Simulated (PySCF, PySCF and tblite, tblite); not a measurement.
# C₅H₇NO₂: conformers and averaged spectra

Which conformers does C₅H₇NO₂ (`N#CC1OCCCO1`) populate, and what do their averaged NMR parameters look like?

Computed with tblite 0.8.0 (tight binding) and PySCF 2.14.0 (DFT, with response routines of our own); each step states its level. Atoms count from 0 throughout.

## (1) The starting structure

15 atoms, charge 0, multiplicity 1; geometry from: MMFF94s geometry.

Bonds of the start (Å): C1–C2 1.47, C2–H8 1.09, C2–O3 1.43, C2–O7 1.44, C4–C5 1.52, C4–H10 1.09, C4–H9 1.09, C5–C6 1.52, C5–H11 1.10, C5–H12 1.09, C6–H13 1.10, C6–H14 1.10, C6–O7 1.42, N0–C1 1.17, O3–C4 1.43.

## (2) GFN2-xTB relaxation, conformer 1

What the job is given:

```
{"job": {"xc": "GFN2-xTB", "basis": "xTB", "kind": "relax"}, "charge": 0, "multiplicity": 1}
N      3.004900     0.817100     0.761800
C      2.202700     0.306000     0.073700
C      1.186000    -0.355000    -0.760500
O      0.510100    -1.432300    -0.114200
C     -0.399500    -1.000000     0.904800
C     -1.413400    -0.035000     0.301900
C     -0.670700     1.100900    -0.389100
O      0.254000     0.583500    -1.336800
H      1.707700    -0.805400    -1.611300
H     -0.914700    -1.881000     1.300300
H      0.151000    -0.543100     1.724800
H     -2.089700     0.345000     1.075500
H     -2.009800    -0.568800    -0.434000
H     -0.137900     1.729800     0.333400
H     -1.385200     1.746500    -0.916200
```

On the command line:

```bash
OMP_NUM_THREADS=1 python ens_run.py task.json out
```

One launch serves the whole session.

The log of the run:

```text
step      E/eV     max force
  0    -687.86624    3.758
  1    -687.55725   12.759
  2    -687.96148    1.028
  3    -687.97594    0.501
  4    -688.00371    0.698
  5    -688.01065    0.473
  6    -688.01544    0.129
  7    -688.01710    0.163
  8    -688.01875    0.171
  9    -688.01972    0.138
 10    -688.02056    0.081
 11    -688.02127    0.116
 12    -688.02216    0.105
 13    -688.02319    0.088
 14    -688.02420    0.080
 15    -688.02506    0.088
 16    -688.02587    0.085
 17    -688.02669    0.082
 18    -688.02743    0.071
 19    -688.02796    0.072
 20    -688.02835    0.063
 21    -688.02873    0.050
 22    -688.02913    0.059
 23    -688.02945    0.042
 24    -688.02967    0.040
 25    -688.02985    0.033
 26    -688.02985    0.033
 27    -688.02994    0.031
 28    -688.02997    0.189
 29    -688.03012    0.063
 30    -688.03017    0.029
 31    -688.03025    0.015
 32    -688.03031    0.030
 33    -688.03035    0.022
 34    -688.03041    0.019
 35    -688.03047    0.022
 36    -688.03054    0.030
 37    -688.03062    0.028
 38    -688.03070    0.024
 39    -688.03077    0.028
 40    -688.03083    0.024
 41    -688.03086    0.019
 42    -688.03091    0.016
 43    -688.03095    0.013
 44    -688.03099    0.015
 45    -688.03102    0.015
 46    -688.03105    0.014
 47    -688.03108    0.013
 48    -688.03111    0.012
 49    -688.03112    0.011
 50    -688.03114    0.010
 51    -688.03115    0.011
 52    -688.03116    0.009
 53    -688.03116    0.006
 54    -688.03116    0.005
 55    -688.03117    0.003
```

The energy fell by 0.165 eV, and the atoms moved 0.08 Å (root mean square).

GFN2-xTB relaxation, conformer 2:

What the job is given:

```
{"job": {"xc": "GFN2-xTB", "basis": "xTB", "kind": "relax"}, "charge": 0, "multiplicity": 1}
N      3.778500    -0.319100    -0.953000
C      2.680300    -0.198800    -0.556400
C      1.329200    -0.056900     0.015000
O      0.666800     1.078200    -0.599500
C     -0.628100     1.273900    -0.029700
C     -1.478100     0.026400    -0.211900
C     -0.728500    -1.160500     0.364500
O      0.576300    -1.249900    -0.200200
H      1.420300     0.119000     1.093000
H     -0.535600     1.550000     1.024200
H     -1.091700     2.118300    -0.560000
H     -1.629500    -0.148000    -1.280100
H     -2.458100     0.147900     0.272500
H     -1.261000    -2.091300     0.138900
H     -0.645400    -1.081100     1.460800
```

The log of the run:

```text
step      E/eV     max force
  0    -687.77037    4.026
  1    -687.45612   13.316
  2    -687.88149    1.240
  3    -687.89540    0.639
  4    -687.92136    0.938
  5    -687.92941    0.604
  6    -687.93426    0.150
  7    -687.93552    0.152
  8    -687.93695    0.193
  9    -687.93776    0.131
 10    -687.93840    0.060
 11    -687.93888    0.102
 12    -687.93936    0.107
 13    -687.93971    0.057
 14    -687.93992    0.042
 15    -687.94006    0.035
 16    -687.94006    0.035
 17    -687.94008    0.100
 18    -687.94019    0.030
 19    -687.94026    0.023
 20    -687.94030    0.029
 21    -687.94036    0.027
 22    -687.94041    0.018
 23    -687.94044    0.016
 24    -687.94048    0.020
 25    -687.94053    0.024
 26    -687.94059    0.023
 27    -687.94067    0.025
 28    -687.94074    0.021
 29    -687.94079    0.019
 30    -687.94083    0.017
 31    -687.94087    0.018
 32    -687.94089    0.013
 33    -687.94091    0.012
 34    -687.94092    0.010
 35    -687.94093    0.010
 36    -687.94095    0.011
 37    -687.94096    0.011
 38    -687.94098    0.010
 39    -687.94100    0.012
 40    -687.94101    0.012
 41    -687.94102    0.009
 42    -687.94103    0.008
 43    -687.94103    0.006
 44    -687.94104    0.005
 45    -687.94104    0.005
 46    -687.94105    0.006
 47    -687.94105    0.006
 48    -687.94106    0.005
 49    -687.94106    0.005
 50    -687.94107    0.005
 51    -687.94107    0.004
```

Gain 0.171 eV; displacement 0.05 Å root mean square.

**GFN2-xTB relaxation, conformer 3**

What the job is given:

```
{"job": {"xc": "GFN2-xTB", "basis": "xTB", "kind": "relax"}, "charge": 0, "multiplicity": 1}
N      3.397000    -1.062600    -0.723000
C      2.461900    -0.380900    -0.510600
C      1.305200     0.474700    -0.208600
O      0.318500     0.376800    -1.269700
C     -0.966700     0.765200    -0.793900
C     -1.454500    -0.215500     0.250200
C     -0.271700    -0.773800     1.028900
O      0.765800     0.205600     1.099600
H      1.642400     1.516500    -0.189600
H     -0.916800     1.786800    -0.399500
H     -1.657400     0.780900    -1.653500
H     -2.004400    -1.046400    -0.205100
H     -2.158700     0.297200     0.929700
H      0.116100    -1.695400     0.568400
H     -0.581200    -1.021100     2.054900
```

The log of the run:

```text
step      E/eV     max force
  0    -687.61952    4.154
  1    -687.26131   14.300
  2    -687.75305    1.255
  3    -687.77137    0.613
  4    -687.80091    0.809
  5    -687.81058    0.552
  6    -687.81871    0.165
  7    -687.82075    0.154
  8    -687.82268    0.158
  9    -687.82383    0.109
 10    -687.82467    0.060
 11    -687.82517    0.068
 12    -687.82562    0.068
 13    -687.82598    0.051
 14    -687.82623    0.039
 15    -687.82623    0.039
 16    -687.82635    0.038
 17    -687.82643    0.259
 18    -687.82673    0.107
 19    -687.82683    0.051
 20    -687.82703    0.039
 21    -687.82730    0.091
 22    -687.82753    0.094
 23    -687.82779    0.057
 24    -687.82806    0.042
 25    -687.82836    0.052
 26    -687.82866    0.071
 27    -687.82891    0.054
 28    -687.82909    0.038
 29    -687.82925    0.045
 30    -687.82941    0.044
 31    -687.82956    0.040
 32    -687.82966    0.029
 33    -687.82972    0.026
 34    -687.82978    0.026
 35    -687.82986    0.030
 36    -687.82996    0.029
 37    -687.83005    0.026
 38    -687.83012    0.024
 39    -687.83017    0.023
 40    -687.83021    0.016
 41    -687.83024    0.013
 42    -687.83026    0.015
 43    -687.83028    0.018
 44    -687.83030    0.016
 45    -687.83033    0.015
 46    -687.83036    0.016
 47    -687.83039    0.019
 48    -687.83043    0.023
 49    -687.83049    0.024
 50    -687.83055    0.028
 51    -687.83062    0.025
 52    -687.83070    0.029
 53    -687.83081    0.030
 54    -687.83093    0.026
 55    -687.83101    0.018
 56    -687.83105    0.015
 57    -687.83108    0.014
 58    -687.83112    0.018
 59    -687.83116    0.022
 60    -687.83122    0.023
 61    -687.83126    0.025
 62    -687.83132    0.024
 63    -687.83138    0.020
 64    -687.83145    0.025
 65    -687.83152    0.031
 66    -687.83160    0.030
 67    -687.83169    0.028
 68    -687.83180    0.038
 69    -687.83192    0.030
 70    -687.83204    0.033
 71    -687.83215    0.026
 72    -687.83227    0.026
 73    -687.83238    0.044
 74    -687.83251    0.041
 75    -687.83263    0.041
 76    -687.83271    0.030
 77    -687.83278    0.026
 78    -687.83283    0.018
 79    -687.83289    0.020
 80    -687.83295    0.018
 81    -687.83301    0.028
 82    -687.83303    0.087
 83    -687.83307    0.014
 84    -687.83308    0.011
 85    -687.83309    0.014
 86    -687.83310    0.006
 87    -687.83310    0.004
```

The energy fell by 0.214 eV, and the atoms moved 0.17 Å (root mean square).

## (3) DFT optimisation, start 1: PBE0-D3(BJ)/def2-SVP

What the job is given:

```
{"job": {"kind": "geom", "xc": "PBE0", "basis": "def2-SVP", "d3": "d3bj", "grid": 1, "maxiter": 40}, "charge": 0, "multiplicity": 1}
N      2.818325     0.831931     0.821513
C      2.096628     0.303413     0.110756
C      1.141401    -0.368772    -0.785595
O      0.509557    -1.435616    -0.134168
C     -0.372988    -0.996938     0.888592
C     -1.405274    -0.024618     0.318333
C     -0.644912     1.095507    -0.391166
O      0.251044     0.553071    -1.350532
H      1.702789    -0.807758    -1.622598
H     -0.838504    -1.904862     1.274253
H      0.199319    -0.512852     1.693996
H     -2.029625     0.380238     1.112912
H     -2.031234    -0.548740    -0.405559
H     -0.088110     1.698751     0.341394
H     -1.312830     1.745234    -0.958157
```

The log of the run:

```text
step      E/eV     max force
  0    -10861.80202   1.8846
  1    -10861.84934   0.1459
  2    -10861.85024   0.0316
  3    -10861.85025   0.0041
```

Wall time 30 s (1 thread of Arm Neoverse V2, shared host); peak memory 0.58 GiB.

Gain 0.048 eV; displacement 0.02 Å root mean square.

## (4) DFT optimisation, start 2: PBE0-D3(BJ)/def2-SVP

What the job is given:

```
{"job": {"kind": "geom", "xc": "PBE0", "basis": "def2-SVP", "d3": "d3bj", "grid": 1, "maxiter": 40}, "charge": 0, "multiplicity": 1}
N      3.673606    -0.315926    -0.993307
C      2.625906    -0.200541    -0.558632
C      1.295151    -0.048651     0.024332
O      0.681448     1.066146    -0.559569
C     -0.617055     1.272445    -0.034790
C     -1.477040     0.023397    -0.230181
C     -0.717420    -1.160147     0.369938
O      0.586276    -1.239380    -0.176095
H      1.417638     0.128941     1.122411
H     -0.546271     1.517888     1.037418
H     -1.016289     2.131537    -0.575035
H     -1.621648    -0.148119    -1.297685
H     -2.445178     0.143817     0.253212
H     -1.191377    -2.112879     0.131293
H     -0.652163    -1.050541     1.464778
```

The log of the run:

```text
step      E/eV     max force
  0    -10861.70241   1.9674
  1    -10861.74033   0.1508
  2    -10861.74130   0.0150
```

Run time: 22 s. Hardware: 1 thread of Arm Neoverse V2, shared host; peak memory 0.57 GiB.

Gain 0.039 eV; displacement 0.03 Å root mean square.

## (5) DFT optimisation, start 3: PBE0-D3(BJ)/def2-SVP

What the job is given:

```
{"job": {"kind": "geom", "xc": "PBE0", "basis": "def2-SVP", "d3": "d3bj", "grid": 1, "maxiter": 40}, "charge": 0, "multiplicity": 1}
N      3.099972    -1.262753    -0.732388
C      2.311927    -0.462808    -0.527051
C      1.283368     0.538706    -0.213229
O      0.325797     0.502539    -1.245993
C     -0.973213     0.792717    -0.768456
C     -1.443374    -0.297248     0.204621
C     -0.225603    -0.712487     1.051093
O      0.743537     0.323965     1.058294
H      1.771625     1.532115    -0.163781
H     -0.972202     1.770630    -0.267522
H     -1.602468     0.843605    -1.656814
H     -1.820117    -1.159658    -0.343878
H     -2.241867     0.098172     0.831086
H      0.225996    -1.631510     0.654692
H     -0.487791    -0.867994     2.097413
```

The log of the run:

```text
step      E/eV     max force
  0    -10861.53928   1.9250
  1    -10861.58097   0.3023
  2    -10861.58133   0.0979
  3    -10861.58336   0.0305
  4    -10861.58078   0.3110
  5    -10861.58365   0.0179
```

Wall time 45 s (1 thread of Arm Neoverse V2, shared host); peak memory 0.58 GiB.

The energy fell by 0.044 eV, and the atoms moved 0.07 Å (root mean square).

## (6) Shieldings, conformer 1: PBE0/pcSseg-1

What the job is given:

```
{"job": {"xc": "PBE0", "basis": "pcSseg-1", "kind": "nmr", "pop": true}, "charge": 0, "multiplicity": 1}
N      2.836241     0.843535     0.836774
C      2.090262     0.313711     0.129066
C      1.130244    -0.375161    -0.793527
O      0.509933    -1.427989    -0.145135
C     -0.374882    -1.004708     0.879209
C     -1.388770    -0.021019     0.320666
C     -0.647339     1.090572    -0.401910
O      0.253881     0.540366    -1.348574
H      1.710826    -0.806788    -1.622317
H     -0.849466    -1.915047     1.268830
H      0.203358    -0.543074     1.704148
H     -2.014346     0.391088     1.127555
H     -2.048434    -0.542213    -0.391255
H     -0.090937     1.721901     0.318992
H     -1.324985     1.742814    -0.968550
```

The log of the run:

```text
coarse grid: 13008 points
cycle   1  E = -399.2104210546  dE =  1.307e+00  |g| = 8.189e-01  |ddm| = 3.534e+00
cycle   2  E = -398.9626249177  dE =  2.478e-01  |g| = 1.399e+00  |ddm| = 1.601e+00
cycle   3  E = -399.3209706495  dE = -3.583e-01  |g| = 2.734e-01  |ddm| = 1.089e+00
cycle   4  E = -399.3351064645  dE = -1.414e-02  |g| = 9.083e-02  |ddm| = 2.135e-01
cycle   5  E = -399.3367082586  dE = -1.602e-03  |g| = 1.676e-02  |ddm| = 7.046e-02
cycle   6  E = -399.3367654266  dE = -5.717e-05  |g| = 4.938e-03  |ddm| = 1.675e-02
cycle   7  E = -399.3367708433  dE = -5.417e-06  |g| = 7.101e-04  |ddm| = 4.312e-03
final grid: 127056 points
cycle   8  E = -399.4061551183  dE = -3.120e-05  |g| = 1.367e-02  |ddm| = 2.870e-02
cycle   9  E = -399.4061181031  dE =  3.702e-05  |g| = 1.995e-02  |ddm| = 2.170e-02
cycle  10  E = -399.4061886610  dE = -7.056e-05  |g| = 1.501e-03  |ddm| = 1.354e-02
cycle  11  E = -399.4061890950  dE = -4.340e-07  |g| = 6.667e-04  |ddm| = 1.458e-03
cycle  12  E = -399.4061891800  dE = -8.503e-08  |g| = 1.935e-04  |ddm| = 5.268e-04
cycle  13  E = -399.4061891875  dE = -7.507e-09  |g| = 3.581e-05  |ddm| = 1.484e-04
cycle  14  E = -399.4061891878  dE = -2.849e-10  |g| = 7.324e-06  |ddm| = 3.861e-05
converged SCF energy = -399.4061891878

GIAO shielding tensors (ppm)
atom      isotropic    diamagn.    paramagn.     s11        s22        s33       span
  0 N      -49.193     338.256    -387.450   -235.679   -191.562    279.660    515.339
  1 C       65.808     262.749    -196.940    -50.787    -43.408    291.620    342.407
  2 C       96.528     242.781    -146.253     76.857     97.124    115.602     38.745
  3 O      256.130     396.924    -140.793    171.773    272.899    323.718    151.945
  4 C      121.297     245.796    -124.499    101.746    106.087    156.058     54.311
  5 C      157.320     249.473     -92.153    147.552    156.230    168.178     20.626
  6 C      121.302     245.786    -124.483    101.766    106.092    156.049     54.283
  7 O      256.079     397.029    -140.950    171.627    272.946    323.663    152.035
  8 H       26.017      26.263      -0.246     23.188     23.720     31.144      7.956
  9 H       27.439      28.662      -1.223     23.204     26.141     32.972      9.767
 10 H       27.256      30.441      -3.185     24.041     26.617     31.110      7.070
 11 H       30.329      29.639       0.691     26.878     27.070     37.040     10.162
 12 H       29.161      29.655      -0.494     25.538     27.243     34.703      9.166
 13 H       27.256      30.514      -3.258     24.040     26.616     31.111      7.071
 14 H       27.438      28.755      -1.317     23.203     26.139     32.971      9.769
```

Run time: 16 s. Hardware: 1 thread of Arm Neoverse V2, shared host; peak memory 1 GiB.

Key values: HOMO -8.44 eV, LUMO 0.31 eV; dipole 3.51 D.

## (7) Single-point energy, conformer 1: PBE0/def2-TZVP

The job, as its differences from that of step 6:

```diff
@@ -1,2 +1,2 @@
-{"job": {"xc": "PBE0", "basis": "pcSseg-1", "kind": "nmr", "pop": true}, "charge": 0, "multiplicity": 1}
+{"job": {"xc": "PBE0", "basis": "def2-TZVP", "kind": "sp"}, "charge": 0, "multiplicity": 1}
 N      2.836241     0.843535     0.836774
```

The log of the run:

```text
coarse grid: 13008 points
cycle   1  E = -399.4818521005  dE =  1.295e+00  |g| = 8.385e-01  |ddm| = 3.086e+00
cycle   2  E = -399.2187823254  dE =  2.631e-01  |g| = 1.447e+00  |ddm| = 1.718e+00
cycle   3  E = -399.5962535722  dE = -3.775e-01  |g| = 2.744e-01  |ddm| = 1.193e+00
cycle   4  E = -399.6099157802  dE = -1.366e-02  |g| = 1.028e-01  |ddm| = 2.437e-01
cycle   5  E = -399.6119494900  dE = -2.034e-03  |g| = 2.038e-02  |ddm| = 9.994e-02
cycle   6  E = -399.6120353686  dE = -8.588e-05  |g| = 5.139e-03  |ddm| = 1.957e-02
cycle   7  E = -399.6120410228  dE = -5.654e-06  |g| = 8.774e-04  |ddm| = 4.420e-03
final grid: 127056 points
cycle   8  E = -399.6009562743  dE = -7.828e-05  |g| = 1.353e-02  |ddm| = 1.227e-01
cycle   9  E = -399.6009196780  dE =  3.660e-05  |g| = 1.975e-02  |ddm| = 2.049e-02
cycle  10  E = -399.6009881651  dE = -6.849e-05  |g| = 1.664e-03  |ddm| = 1.224e-02
cycle  11  E = -399.6009886332  dE = -4.682e-07  |g| = 8.852e-04  |ddm| = 1.864e-03
cycle  12  E = -399.6009887815  dE = -1.483e-07  |g| = 2.807e-04  |ddm| = 8.064e-04
cycle  13  E = -399.6009887973  dE = -1.575e-08  |g| = 5.352e-05  |ddm| = 2.978e-04
cycle  14  E = -399.6009887979  dE = -6.173e-10  |g| = 9.117e-06  |ddm| = 5.796e-05
converged SCF energy = -399.6009887979
```

Run time: 22 s. Hardware: 1 thread of Arm Neoverse V2, shared host; peak memory 1.1 GiB.

This run: HOMO -8.43 eV, LUMO 0.24 eV; dipole 3.53 D.

[end of part 1 of 3]
